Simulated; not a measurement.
# BClH3NO: molecular dynamics, part 2 of 2

Aim: follow the molecule's vibrations and see whether its bonds hold. The start is relaxed first. Runs: 150 steps of 0.25 fs at constant energy, with velocities drawn for 1000 K; 150 steps of 1 fs under a Nosé-Hoover thermostat at 400 K. SMILES of the start: NB(O)Cl.

RKS PBE0-D4/STO-3G.

## 7. Run 2

150 steps of 1 fs under a Nosé-Hoover thermostat at 400 K, from the relaxed start.

Contents of input.yaml:

```yaml
crystal:
  periodic: [false, false, false]
  atoms:
    - { symbol: B, position_ang: [-0.017947, -0.17119, 0.077013] }
    - { symbol: Cl, position_ang: [-0.228416, -0.233832, 1.869575] }
    - { symbol: O, position_ang: [1.270697, -0.225278, -0.376807] }
    - { symbol: H, position_ang: [1.254599, -0.182377, -1.386944] }
    - { symbol: "N", position_ang: [-1.176552, -0.073027, -0.707866] }
    - { symbol: H, position_ang: [-2.121602, -0.036556, -0.294381] }
    - { symbol: H, position_ang: [-1.183677, -0.02964, -1.740488] }
basis:
  gaussian: { orbitals: STO-3G }
hamiltonian:
  xc: pbe0
  dispersion: d4
md:
  timestep: 1.0
  n_steps: 150
  ensemble: nvt_nose_hoover
  temperature: 400.0
  initial_velocities: maxwell_boltzmann
  seed: 789104
  nose_hoover: { tau: 300.0, chain_length: 1 }
```

Started as:

```console
dft run input.yaml --threads 1 --pin off --max-ram 2048MiB --backend cpu --events-out ev --progress --plain --runs-dir out
```

Log (excerpt; [...] marks lines left out):

```text
Warning: RAYON_NUM_THREADS=1 ignored (pool sized by the plan → 1); use --threads N
[...]
Functional definition: PBE0
[...]
383 factors; integrals over basis functions are off by at most 2.0e-5 eV
[...]
mean field -16587.41203524 eV, -609.5761489432 hartree, gradient 7.6e-5 eV, S^2 0.000000; 0 other end points of the search recorded, 0 dependent functions left out
[...]
reference -16587.41205025 eV, -609.5761494951 hartree; 20, 20 occupied and 7, 7 virtual orbitals, 383 factors
md step     0: t =     0.00 fs  T =   400.0 K  F+E_penalty+E_count = -16587.51084557 eV  E_kin = 0.258520 eV  conserved = -16587.25232557 eV  (19 SCF iters)
[...]
md step    19: t =    19.00 fs  T =    72.2 K  F+E_penalty+E_count = -16587.28470502 eV  E_kin = 0.046651 eV  conserved = -16587.23821047 eV  (26 SCF iters, 3 dispersion substeps)
[...]
md step    38: t =    38.00 fs  T =   253.7 K  F+E_penalty+E_count = -16587.41057246 eV  E_kin = 0.163938 eV  conserved = -16587.24767515 eV  (26 SCF iters, 3 dispersion substeps)
[...]
md step    57: t =    57.00 fs  T =   142.3 K  F+E_penalty+E_count = -16587.32872296 eV  E_kin = 0.091964 eV  conserved = -16587.23895137 eV  (26 SCF iters, 3 dispersion substeps)
[...]
md step    74: t =    74.00 fs  T =   177.1 K  F+E_penalty+E_count = -16587.35049783 eV  E_kin = 0.114456 eV  conserved = -16587.24016198 eV  (26 SCF iters, 3 dispersion substeps)
md step    75: t =    75.00 fs  T =   178.4 K  F+E_penalty+E_count = -16587.35529519 eV  E_kin = 0.115307 eV  conserved = -16587.24420107 eV  (26 SCF iters, 3 dispersion substeps)
```

## 8. The log goes on: dynamics from the start

The log, continued (excerpt; [...] marks lines left out):

```text
md step    76: t =    76.00 fs  T =   188.1 K  F+E_penalty+E_count = -16587.36395439 eV  E_kin = 0.121599 eV  conserved = -16587.24666548 eV  (26 SCF iters, 3 dispersion substeps)
[...]
md step    94: t =    94.00 fs  T =   299.3 K  F+E_penalty+E_count = -16587.43185924 eV  E_kin = 0.193421 eV  conserved = -16587.24466500 eV  (26 SCF iters, 3 dispersion substeps)
[...]
md step   112: t =   112.00 fs  T =   106.8 K  F+E_penalty+E_count = -16587.30023856 eV  E_kin = 0.069018 eV  conserved = -16587.24030833 eV  (26 SCF iters, 3 dispersion substeps)
[...]
md step   130: t =   130.00 fs  T =   185.8 K  F+E_penalty+E_count = -16587.34753565 eV  E_kin = 0.120086 eV  conserved = -16587.23978309 eV  (26 SCF iters, 3 dispersion substeps)
[...]
md step   150: t =   150.00 fs  T =   110.5 K  F+E_penalty+E_count = -16587.29108299 eV  E_kin = 0.071434 eV  conserved = -16587.23583491 eV  (22 SCF iters, 3 dispersion substeps)
Total energy: -16587.29109803 eV, -609.5717045827 hartree
Atom 0 at    -0.011701    -0.199587     0.091411 Å, force    -1.363814     0.371368    -0.156642 eV/Å
Atom 1 at    -0.222924    -0.232436     1.864834 Å, force    -0.085612    -0.070134     0.558377 eV/Å
Atom 2 at     1.245198    -0.223508    -0.374152 Å, force     1.129680    -0.858721     2.665176 eV/Å
Atom 3 at     1.233296     0.037773    -1.294319 Å, force     0.113192     0.640840    -3.203109 eV/Å
Atom 4 at    -1.166536    -0.070113    -0.710479 Å, force     0.349981    -0.391021    -1.865880 eV/Å
Atom 5 at    -2.104522     0.149910    -0.352567 Å, force    -0.219318    -0.150745     0.247978 eV/Å
Atom 6 at    -1.174063    -0.249417    -1.768422 Å, force     0.075891     0.458412     1.754099 eV/Å
Dipole moment:    -0.240658     0.092244    -0.913951 e Å
```

It took 2.7 min on 1 thread of Arm Neoverse V1, shared host; peak memory 0.082 GiB.

## 9. The trajectory

The trajectory, every 11 steps (energies from step 0):

| time (fs) | T (K) | potential energy change (meV/atom) | conserved energy change (meV/atom) |
| --- | --- | --- | --- |
| 0.0 | 400 | 0.0 | 0.00 |
| 11.0 | 85 | 31.1 | 2.03 |
| 22.0 | 222 | 16.9 | 0.43 |
| 33.0 | 280 | 11.9 | 0.72 |
| 44.0 | 143 | 25.6 | 1.65 |
| 55.0 | 205 | 19.1 | 0.79 |
| 66.0 | 242 | 16.8 | 1.73 |
| 77.0 | 149 | 25.1 | 1.23 |
| 88.0 | 151 | 25.2 | 1.52 |
| 99.0 | 262 | 15.2 | 1.44 |
| 110.0 | 171 | 23.1 | 0.67 |
| 121.0 | 160 | 25.6 | 1.96 |
| 132.0 | 283 | 13.1 | 0.46 |
| 143.0 | 166 | 24.8 | 1.09 |
| 150.0 | 111 | 31.4 | 2.36 |

time (fs), T (K) and a bar:
```
      0.0        400 ##############################
      7.0        164 ######
     13.0        194 #########
     20.0        127 ##
     26.0        251 ###############
     33.0        280 ##################
     39.0        239 ##############
     46.0        171 #######
     52.0        166 ######
     59.0        245 ##############
     65.0        258 ################
     72.0        260 ################
     78.0        102 
     85.0        174 #######
     91.0        202 ##########
     98.0        312 #####################
    104.0        185 ########
    111.0        151 #####
    117.0        147 ####
    124.0        253 ###############
    130.0        186 ########
    137.0        174 #######
    143.0        166 ######
    150.0        111 #
```

Maxima of the velocity power spectrum (cm⁻¹, relative height; resolution about 440 cm⁻¹): 560 (94), 3950 (100).

## 10. Frames from the trajectory

Extended XYZ, with forces in eV/Å:

```xyz
7
time_fs=19.0 T=72 dE=0.2261
B    -0.049   -0.177    0.089    0.611    0.069   -0.337
Cl   -0.211   -0.234    1.867   -0.260   -0.030    0.490
O     1.246   -0.229   -0.353    0.410    0.693   -2.422
H     1.270    0.053   -1.385   -0.203   -0.883    2.425
N    -1.181   -0.105   -0.728    0.197    0.294   -1.849
H    -2.059    0.314   -0.394   -0.476   -0.145    0.084
H    -1.080   -0.051   -1.792   -0.278    0.004    1.610
7
time_fs=38.0 T=254 dE=0.1003
B    -0.051   -0.166    0.061    1.353   -0.084    0.158
Cl   -0.215   -0.235    1.891   -0.184    0.042   -0.853
O     1.273   -0.221   -0.367   -0.921   -0.107   -0.611
H     1.272   -0.322   -1.393   -0.078    0.222    0.903
N    -1.186   -0.065   -0.755   -1.357   -0.276    0.889
H    -2.152   -0.180   -0.329    1.148    0.311   -0.715
H    -1.194    0.058   -1.785    0.039   -0.108    0.229
7
time_fs=56.0 T=188 dE=0.1456
B    -0.026   -0.161    0.096    1.518   -0.194   -0.329
Cl   -0.231   -0.234    1.859   -0.001   -0.026    0.813
O     1.267   -0.223   -0.388   -0.440    0.214    1.885
H     1.240   -0.346   -1.365   -0.122   -0.025   -1.483
N    -1.164   -0.051   -0.684   -1.921   -0.582    0.314
H    -2.126   -0.334   -0.329    1.236    0.650   -0.517
H    -1.091   -0.031   -1.704   -0.271   -0.038   -0.682
7
time_fs=75.0 T=178 dE=0.1556
B    -0.004   -0.180    0.067    1.075   -0.067    0.049
Cl   -0.245   -0.233    1.871    0.207    0.033   -0.275
O     1.295   -0.227   -0.404   -0.745   -0.535    2.805
H     1.275    0.014   -1.343   -0.027    0.432   -2.470
N    -1.174   -0.085   -0.685    0.455    0.004   -0.290
H    -2.022    0.172   -0.194   -1.116    0.009    0.291
H    -1.293   -0.186   -1.703    0.151    0.123   -0.109
7
time_fs=94.0 T=299 dE=0.0790
B    -0.009   -0.184    0.070    0.110    0.130    0.008
Cl   -0.237   -0.231    1.870    0.162   -0.065   -0.154
O     1.295   -0.225   -0.388   -0.675    0.237   -1.422
H     1.277   -0.094   -1.429   -0.060   -0.288    1.703
N    -1.192   -0.087   -0.690    1.925   -0.125   -0.626
H    -2.101    0.051   -0.281   -1.310    0.120    0.632
H    -1.178    0.018   -1.716   -0.151   -0.010   -0.141
7
time_fs=112.0 T=107 dE=0.2106
B    -0.022   -0.152    0.090   -1.226   -0.131   -0.014
Cl   -0.217   -0.234    1.862   -0.177    0.011    0.628
O     1.236   -0.219   -0.355    1.774   -0.606   -3.053
H     1.209   -0.421   -1.403    0.092    0.718    2.472
N    -1.161   -0.071   -0.720   -0.555   -0.361    1.058
H    -2.107   -0.295   -0.369    0.018    0.280    0.047
H    -1.151    0.151   -1.707    0.075    0.089   -1.139
7
time_fs=131.0 T=275 dE=0.0979
B    -0.028   -0.169    0.060   -1.403    0.051    0.384
Cl   -0.212   -0.237    1.894   -0.106    0.091   -0.956
O     1.268   -0.222   -0.360    0.007    0.045   -1.413
H     1.254   -0.163   -1.393    0.133   -0.074    1.076
N    -1.201   -0.069   -0.763    0.007    0.000    1.251
H    -2.191    0.018   -0.397    1.288   -0.173   -0.227
H    -1.179   -0.133   -1.793    0.073    0.060   -0.115
7
time_fs=150.0 T=111 dE=0.2198
B    -0.012   -0.200    0.091   -1.364    0.371   -0.157
Cl   -0.223   -0.232    1.865   -0.086   -0.070    0.558
O     1.245   -0.224   -0.374    1.130   -0.859    2.665
H     1.233    0.038   -1.294    0.113    0.641   -3.203
N    -1.167   -0.070   -0.711    0.350   -0.391   -1.866
H    -2.104    0.150   -0.353   -0.219   -0.151    0.248
H    -1.174   -0.249   -1.768    0.076    0.458    1.754
```

On run 2: Against a set 400 K the second half averages 198 K with a spread of 62 K; 21 meV/atom has gone into potential energy, and a thermostat that acts over some 300 fs has not made it up in 150 fs. The conserved energy strays from its start by at most 2.51 meV/atom, 13 % of the mean kinetic energy, which is poor: the step of 1 fs is too long for the fastest motion. The bonding pattern survives the run.

## 11. Results

This closing draws on all 2 parts.

| quantity | value |
| --- | --- |
| relaxation of the start | 12 moves, 1.967 eV lower |
| run 1: length | 150 steps of 0.25 fs |
| run 1: temperature, first and last step | 1000 and 559 K |
| run 1: temperature, second half | mean 460 K, from 333 to 638 K |
| run 1: potential energy, second half | +50 meV/atom from this run's first step |
| run 1: largest change of the total energy | 0.08 meV/atom |
| run 1: bonds formed or broken | 0 |
| run 2: length | 150 steps of 1 fs |
| run 2: temperature, first and last step | 400 and 111 K |
| run 2: temperature, second half | mean 198 K, from 80 to 312 K |
| run 2: potential energy, second half | +21 meV/atom from this run's first step |
| run 2: largest change of the conserved energy | 2.51 meV/atom |
| run 2: bonds formed or broken | 0 |

**Reading.** Mean temperatures of the second halves: 460 K, 198 K. No bond formed or broke in any run. A run of 150 fs with 7 atoms shows the motion but fixes no equilibrium value. The nuclei move classically, without zero-point motion, which matters most for hydrogen. The basis is very small, so the numbers are rough.
